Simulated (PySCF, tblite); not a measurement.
# BGe2H6O radical: geometry, infrared bands and EPR parameters

Aim: predict the infrared bands and EPR parameters of BGe2H6O radical (`[BH2][GeH][O][GeH3]`).

Programs: tblite 0.8.0 and PySCF 2.14.0, with density-fitted response routines of our own. Each step states its level of theory. These are calculated values for one molecule in the gas phase, unless marked as measured. Atoms count from 0, in the outputs and in this text.

**1. The molecule as given**

10 atoms, charge 0, multiplicity 2; geometry from: force field or distance geometry start.

Bonds of the start (Å): B0–Ge1 2.03, Ge1–O2 1.76, O2–Ge3 1.77, B0–H4 1.20, B0–H5 1.18, Ge1–H6 1.54, Ge3–H7 1.54, Ge3–H8 1.57, Ge3–H9 1.56.

**2. Geometry optimisation with GFN2-xTB**

What the job is given:

```
{"job": {"kind": "relax", "xc": "GFN2-xTB", "basis": "xTB"}, "charge": 0, "multiplicity": 2}
B      1.815500    -0.740200    -0.145400
Ge     1.108700     1.101000    -0.607700
O     -0.555500     0.940100    -1.170000
Ge    -1.566900    -0.033800    -0.096900
H      1.006200    -1.623300    -0.143800
H      2.655800    -0.856600     0.669700
H      1.091000     2.062700     0.594800
H     -1.597400    -1.531300    -0.471900
H     -0.954200     0.107500     1.344600
H     -2.994500     0.578500     0.004200
```

The run is started by

```sh
OMP_NUM_THREADS=1 python probes_run.py task.json out
```

This one command runs all jobs of the session in turn.

What it wrote:

```text
step      E/eV     max force
  0    -331.13931    1.623
  1    -331.25342    1.313
  2    -331.43437    0.695
  3    -331.46549    0.541
  4    -331.50905    0.489
  5    -331.52399    0.299
  6    -331.53570    0.251
  7    -331.54145    0.331
  8    -331.55643    0.399
  9    -331.57163    0.373
 10    -331.58821    0.325
 11    -331.60350    0.372
 12    -331.63055    0.654
 13    -331.66339    0.676
 14    -331.69429    0.506
 15    -331.71886    0.413
 16    -331.73577    0.364
 17    -331.75199    0.474
 18    -331.77801    0.735
 19    -331.80868    0.752
 20    -331.83167    0.423
 21    -331.83732    0.406
 22    -331.84639    0.335
 23    -331.85080    0.240
 24    -331.86535    0.178
 25    -331.87553    0.233
 26    -331.88329    0.249
 27    -331.88782    0.191
 28    -331.89183    0.168
 29    -331.89573    0.180
 30    -331.89870    0.198
 31    -331.90146    0.202
 32    -331.90583    0.189
 33    -331.91288    0.230
 34    -331.92111    0.199
 35    -331.92824    0.288
 36    -331.93461    0.290
 37    -331.93960    0.266
 38    -331.94760    0.280
 39    -331.95538    0.288
 40    -331.95687    0.319
 41    -331.96178    0.178
 42    -331.96279    0.176
 43    -331.96386    0.088
 44    -331.96532    0.090
 45    -331.96635    0.090
 46    -331.96712    0.076
 47    -331.96743    0.048
 48    -331.96763    0.029
 49    -331.96775    0.023
 50    -331.96785    0.026
 51    -331.96795    0.028
 52    -331.96805    0.026
 53    -331.96814    0.023
 54    -331.96822    0.026
 55    -331.96831    0.033
 56    -331.96842    0.041
 57    -331.96854    0.042
 58    -331.96862    0.028
 59    -331.96866    0.013
 60    -331.96867    0.008
```

Step by step: (not every step is listed)

```tsv
step	energy from step 0 (eV)	largest force (eV/Å)
0	0.0000	1.6232
1	-0.1141	1.3129
2	-0.2951	0.6946
3	-0.3262	0.5410
4	-0.3697	0.4888
5	-0.3847	0.2993
6	-0.3964	0.2509
7	-0.4021	0.3306
8	-0.4171	0.3985
12	-0.4912	0.6536
16	-0.5965	0.3638
20	-0.6924	0.4232
24	-0.7260	0.1780
28	-0.7525	0.1684
32	-0.7665	0.1889
36	-0.7953	0.2895
40	-0.8176	0.3186
44	-0.8260	0.0899
48	-0.8283	0.0289
52	-0.8287	0.0261
55	-0.8290	0.0332
56	-0.8291	0.0414
57	-0.8292	0.0425
58	-0.8293	0.0281
59	-0.8293	0.0125
60	-0.8294	0.0081
```

Distances of close pairs at the start and the end, largest changes first:

```tsv
bond	before (Å)	after (Å)	change (Å)
B0–Ge1	2.026	1.930	-0.096
Ge3–H8	1.573	1.502	-0.071
Ge3–H9	1.557	1.498	-0.059
Ge3–H7	1.544	1.503	-0.041
O2–Ge3	1.767	1.734	-0.033
B0–H4	1.198	1.169	-0.029
Ge1–O2	1.764	1.778	+0.014
Ge1–H6	1.540	1.552	+0.012
```

The end geometry stands in the next job.

**3. Harmonic vibrations with GFN2-xTB**

What the job is given:

```
{"job": {"kind": "ir", "xc": "GFN2-xTB", "basis": "xTB"}, "charge": 0, "multiplicity": 2}
B      2.177241    -0.798537    -0.019771
Ge     1.212798     0.869102    -0.138722
O     -0.564109     0.918298    -0.105894
Ge    -1.994804    -0.042190     0.085505
H      1.542376    -1.774817     0.080852
H      3.341584    -0.762835    -0.060371
H      1.401737     2.404480    -0.267986
H     -1.866073    -1.310537    -0.709836
H     -2.156602    -0.340928     1.548538
H     -3.085263     0.842619    -0.434842
```

What it wrote:

```text
mode    cm-1     km/mol
  1       8.9      0.23
  2      56.0      1.25
  3      85.0     11.34
  4     142.5      0.97
  5     156.4     13.68
  6     315.8     13.81
  7     338.8      0.40
  8     579.6    132.88
  9     583.1     26.83
 10     587.8    135.90
 11     611.1    369.70
 12     651.4    252.20
 13     660.1    171.88
 14     726.8     87.16
 15     796.5     50.68
 16     800.0    169.40
 17     810.1    174.29
 18    1074.7     81.13
 19    1662.0    570.78
 20    1920.6    104.54
 21    1993.8    518.01
 22    2024.6    467.33
 23    2614.0     91.59
 24    2686.8    109.53
```

The strongest bands and the atoms that carry them (share of the mass-weighted mode):

```tsv
cm⁻¹	km/mol	atoms
611	369.7	H6 25 %, O2 20 %, B0 15 %, H7 14 %
651	252.2	H5 28 %, H4 26 %, O2 21 %, B0 12 %
660	171.9	B0 55 %, Ge1 16 %, H4 14 %
800	169.4	H9 57 %, H8 22 %, H7 20 %
810	174.3	H8 50 %, H7 46 %
1662	570.8	H6 98 %
1994	518.0	H8 51 %, H7 47 %
2025	467.3	H9 80 %, H8 11 %
```

**4. g tensor and hyperfine couplings: B3LYP/def2-TZVP-core+pcH-1**

The job, as its differences from that of step 3:

```diff
@@ -1,2 +1,2 @@
-{"job": {"kind": "ir", "xc": "GFN2-xTB", "basis": "xTB"}, "charge": 0, "multiplicity": 2}
+{"job": {"kind": "epr", "basis": "pcH-1"}, "charge": 0, "multiplicity": 2}
 B      2.177241    -0.798537    -0.019771
```

Method: UKS B3LYP, def2-TZVP-core on Ge, pcH-1 on B H O, non-relativistic, mean-field spin-orbit, GIAO.

What it wrote:

```text
UKS, coarse grid
  cycle   1  E = -4257.51776274  |g| = 1.97e+00
  cycle   2  E = -4256.47423638  |g| = 2.05e+00
  cycle   3  E = -4257.37968402  |g| = 1.09e+00
  cycle   4  E = -4257.77994399  |g| = 2.57e-01
  cycle   5  E = -4257.78945148  |g| = 1.25e-01
  cycle   6  E = -4257.79515488  |g| = 2.33e-02
  cycle   7  E = -4257.79528559  |g| = 5.51e-03
  cycle   8  E = -4257.79529722  |g| = 1.16e-03
  cycle   9  E = -4257.79529814  |g| = 6.32e-04
UKS, final grid
  cycle   1  E = -4257.79530103  |g| = 6.96e-04
  cycle   2  E = -4257.79530045  |g| = 1.46e-03
  cycle   3  E = -4257.79530122  |g| = 1.18e-04
  cycle   4  E = -4257.79530122  |g| = 6.32e-05
  cycle   5  E = -4257.79530122  |g| = 1.55e-05
E = -4257.79530122 Eh   <S^2> = 0.7520 (exact 0.7500)
g shifts (ppm)      1          2          3
  rmc          -121       -121       -121
  gc             33         -7         35
  oz_so       -3982        -31       3048
  total       -4069       -159       2962
hyperfine (MHz)  atom isotope    a_iso     a_fc   dipolar eigenvalues
    0   11B      17.83      18.42    -20.51    -19.61     40.12
    1  73Ge       0.65      -1.49    -42.81     20.91     21.90
    2   17O     -11.13     -10.26    -26.18     12.73     13.45
    3  73Ge       0.72       0.73     -0.10      0.00      0.09
    4    1H     -25.63     -25.45    -11.03      0.65     10.37
    5    1H     -26.58     -26.42    -11.18      0.85     10.32
    6    1H     -29.24     -29.30     -6.23      0.19      6.04
    7    1H       1.29       1.28     -1.17     -0.96      2.12
    8    1H       3.79       3.78     -1.09     -0.90      1.99
    9    1H      -0.33      -0.33     -0.95     -0.81      1.76
```

It took 3.8 min on 1 thread of Arm Neoverse V2, shared host; peak memory 1.3 GiB.

Principal g values 1.99825, 2.00216, 2.00528; g(iso) = 2.00190, against 2.00232 for a free electron.

Hyperfine couplings; where a row names several nuclei, a(iso) is their mean (it holds for fast rotation or exchange) and the dipolar term the largest among them:

```tsv
nuclei	isotope	a(iso) (MHz)	a(iso) (G, at g = 2.0023)	largest dipolar term (MHz)
H6	1H	-29.2	-10.4	-6.2
H4, H5	1H	-26.1	-9.3	-11.2
B0	11B	17.8	6.4	40.1
O2	17O	-11.1	-4.0	-26.2
H7, H8, H9	1H	1.6	0.6	2.1
Ge3	73Ge	0.7	0.3	-0.1
Ge1	73Ge	0.7	0.2	-42.8
```

Mulliken spin populations:

```tsv
atom	value (e)
B0	0.46
Ge1	0.55
O2	0.07
Ge3	0.00
H4	-0.03
H5	-0.03
H6	-0.02
H7	0.00
H8	0.00
H9	0.00
```

In first order the couplings over 0.8 MHz of 1H, 11B give 96 distinct lines over 49.8 G, if the averaged nuclei exchange fast; the same motion can average rows kept apart here too.

The fields below are evaluated on a grid from the run's orbitals.

ELF in a plane through or near 7 of the atoms.

Ten even steps from ' ' (0.00) to '@' (1.00):
```
                                                        
                                                        
                  ..--==::                              
                ==@@@@@@@@%%                            
              ..%%@@@@@@@@@@                            
                **@@@@@@@@**  ....                      
                ::**##**++::--##**::    ++%%**..        
                ::::--##==::##%%%%==  ==@@@@@@%%::      
        ........--::++****::==--%%==::##@@@@@@@@==      
      ==@@@@@@**++%%--::..--##%%++::==::%%@@@@%%--      
    ..%%@@@@@@@@::::##**::..----..**--==::++++--        
    ..##@@@@@@@@::--##**..    ..::..::..::..            
      ==@@@@@@****@@@@@@**    ::****++--..              
        ..::::--%%@@@@@@@@    ::**##**--                
              ..##@@@@@@##      ::----..                
                --##%%##::                              
                                                        
                                                        
                                                        
                                                        
```
The map spans 12.0 Å across and 10.2 Å up, centred on the molecule. Atoms in the plane (x, y in Å): B0 (-2.2, -0.6), Ge1 (-1.1, 1.0), O2 (0.6, 0.9), Ge3 (2.0, -0.2), H4 (-1.7, -1.6), H5 (-3.4, -0.5), H6 (-1.2, 2.5).

On the surface of density 0.002 e/bohr³ the electrostatic potential runs from -0.83 V near O2 to 1.35 V near H8.

The spin density lies nearest to Ge1 39 %; B0 35 %; O2 8 %; H4, H5, H6 about 6 % each.

**5. Outcome**

| quantity | value |
| --- | --- |
| strongest single infrared mode (GFN2-xTB) | 1662 cm⁻¹, 571 km/mol |
| zero-point energy (GFN2-xTB) | 31.3 kcal/mol |
| g(iso) (B3LYP) | 2.00190 |
| ⟨S²⟩ | 0.752 (exact 0.75) |
| largest a(iso) (averaged by class) | 1H on H6, -29.2 MHz |
| potential on the surface of density 0.002 e/bohr³, 1st and 99th percentile | -0.83 V and 1.35 V |

In words: Over 60 steps the energy fell by 0.829 eV; of the close pairs, B0–Ge1 changed most, 2.026 to 1.930 Å. The frame itself reshapes: Ge1···Ge3 goes from 2.95 to 3.34 Å. No mode is imaginary among the 24: a minimum at this level. The strongest single mode, at 1662 cm⁻¹, moves mainly H6. GFN2-xTB is a fitted tight-binding method: band positions and strengths are rough. Its intensities can rank the bands wrongly. The largest spin populations lie on Ge1 (0.55 e), B0 (0.46 e). The isotropic g lies 0.4 ppt below the free-electron value. The hyperfine terms hold no scalar relativity, which the heavier nuclei need. The conformer search found further structures of the same energy, which may be mirror or relabelled copies of this one.
